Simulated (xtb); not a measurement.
# SiH2SOF (SMILES O[SiH](F)[S]): GFN2-xTB (ALPB toluene, surface grid tight)

Wanted: a geometry optimisation of SiH2SOF. 

Program for the calculation: xtb 6.7.1.

1 further run of the same task is left out (set aside as unsound or not needed).

**1. The molecule**

The species is SiH2SOF (6 atoms), meant as a doublet with charge 0. As SMILES, `O[SiH](F)[S]`. Geometry: optimised at GFN2-xTB. This is one conformer, not always the lowest. The run starts from this shape.

Bond lengths: O1–Si2 1.606 Å, Si2–F3 1.606 Å, Si2–S4 2.129 Å, O1–H5 0.955 Å, Si2–H6 1.436 Å. Angles: O1–Si2–F3 108.8°, O1–Si2–S4 112.3°, F3–Si2–S4 106.2°, O1–Si2–H6 106.4°, F3–Si2–H6 109.5°, S4–Si2–H6 113.5°, Si2–O1–H5 124.9°.

**2. A structure relaxation at GFN2-xTB (ALPB toluene, surface grid tight)**

File xcontrol:

```
$gbsa
   gbsagrid=tight
$end
```

File geom.xyz:

```xyz
6
FH2OSSi
O     -0.18658     0.38997    -1.21398
Si    -0.18280    -0.00333     0.34281
F      0.82520     0.97595     1.12067
S      0.53424    -1.97977     0.67612
H      0.57287     0.34450    -1.79060
H     -1.52072     0.20877     0.81888
```

On the command line:

```bash
$ xtb geom.xyz --input xcontrol -o -u 1 --alpb toluene -P 1 > run.log 2> xtb.err
```

Output:

```text
* xtb version 6.7.1
[...]
      * Solvation model:               ALPB
        Solvent                        toluene
[...]
        Solvent mass                       7.8110E+01 g/mol
[...]
          :  # basis functions                  30          :
[...]
          :  # electrons                        25          :
[...]
          :  Hamiltonian                  GFN2-xTB          :
[...]
          :  net charge                          0          :
          :  unpaired electrons                  1          :
[...]
   *** convergence criteria satisfied after 15 iterations ***
[...]
   *** GEOMETRY OPTIMIZATION CONVERGED AFTER 5 ITERATIONS ***
[...]
   *** convergence criteria satisfied after 3 iterations ***
[...]
         ::                     SUMMARY                     ::
         :::::::::::::::::::::::::::::::::::::::::::::::::::::
         :: total energy             -14.892497326129 Eh    ::
         :: total w/o Gsasa/hb       -14.889673450480 Eh    ::
         :: gradient norm              0.000796394098 Eh/a0 ::
         :: HOMO-LUMO gap              6.166295257079 eV    ::
         ::.................................................::
         :: SCC energy               -14.957955989455 Eh    ::
         :: -> isotropic ES            0.052983424353 Eh    ::
         :: -> anisotropic ES         -0.000247100880 Eh    ::
         :: -> anisotropic XC         -0.001018832571 Eh    ::
         :: -> dispersion             -0.003355434972 Eh    ::
         :: -> Gsolv                  -0.004241651572 Eh    ::
         ::    -> Gelec               -0.001417775924 Eh    ::
         ::    -> Gsasa               -0.005032018787 Eh    ::
         ::    -> Ghb                  0.000000000000 Eh    ::
         ::    -> Gshift               0.002208143139 Eh    ::
[...]
        13        1.4834           -0.4074787             -11.0881 (HOMO)
        14                         -0.1808715              -4.9218 (LUMO)
[...]
     #   Z          covCN         q      C6AA      α(0)
     1   8 O        1.576    -0.444    21.762     6.295
     2  14 Si       3.278     0.609   120.548    22.459
     3   9 F        0.705    -0.274    12.041     4.097
     4  16 S        0.876    -0.208   147.901    20.570
     5   1 H        0.808     0.339     0.614     1.230
     6   1 H        0.925    -0.022     3.465     2.911
[...]
     #   Z sym  total        # sym  WBO       # sym  WBO       # sym  WBO
 ---------------------------------------------------------------------------
     1   8 O    2.225 --     2 Si   1.241     5 H    0.858
     2  14 Si   4.141 --     1 O    1.241     3 F    1.062     4 S    0.952
                             6 H    0.865
     3   9 F    1.178 --     2 Si   1.062
     4  16 S    1.090 --     2 Si   0.952
     5   1 H    0.885 --     1 O    0.858
     6   1 H    0.993 --     2 Si   0.865
 ---------------------------------------------------------------------------
[...]
molecular dipole:
                 x           y           z       tot (Debye)
 q only:       -0.270       0.148      -0.629
   full:       -0.257       0.350      -0.690       2.071
molecular quadrupole (traceless):
[...]
          | TOTAL ENERGY              -14.892497326129 Eh   |
          | GRADIENT NORM               0.000796394098 Eh/α |
          | HOMO-LUMO GAP               6.166295257079 eV   |
           -------------------------------------------------
[...]
```

Standard error:

```text
normal termination of xtb
```

It took 0.096 s on 1 thread of Intel Xeon at 2.70GHz, shared host.

Steps, from the record of the run:

```
step  energy from the first frame kept (eV)
   0                                 0.0000
   1                                -0.0005
   2                                -0.0006
   3                                -0.0007
   4                                -0.0008
```

After the run. Bond lengths: O1–Si2 1.603 Å, Si2–F3 1.611 Å, Si2–S4 2.132 Å, O1–H5 0.957 Å, Si2–H6 1.436 Å. Angles: O1–Si2–F3 108.8°, O1–Si2–S4 112.5°, F3–Si2–S4 105.7°, O1–Si2–H6 107.0°, F3–Si2–H6 109.2°, S4–Si2–H6 113.5°, Si2–O1–H5 125.3°.

**3. Summary of results**

At GFN2-xTB (ALPB toluene, surface grid tight):

| quantity | value |
| --- | --- |
| total energy at the end | -14.89250 Eh |
| dipole moment | 2.07 D |
| HOMO energy (partly filled) | -11.09 eV |
| LUMO energy | -4.92 eV |
| dispersion energy | -8.81 kJ/mol |
| solvent term in the energy | -11.1 kJ/mol |
| mean polarisability (D4 model) | 57.6 bohr³ |

What this shows: At the final geometry: Bond lengths: O1–Si2 1.603 Å, Si2–F3 1.611 Å, Si2–S4 2.132 Å, O1–H5 0.957 Å, Si2–H6 1.436 Å. Angles: O1–Si2–F3 108.8°, O1–Si2–S4 112.5°, F3–Si2–S4 105.7°, O1–Si2–H6 107.0°, F3–Si2–H6 109.2°, S4–Si2–H6 113.5°, Si2–O1–H5 125.3°. The optimisation took 5 steps and changed the energy by -0.001 eV.
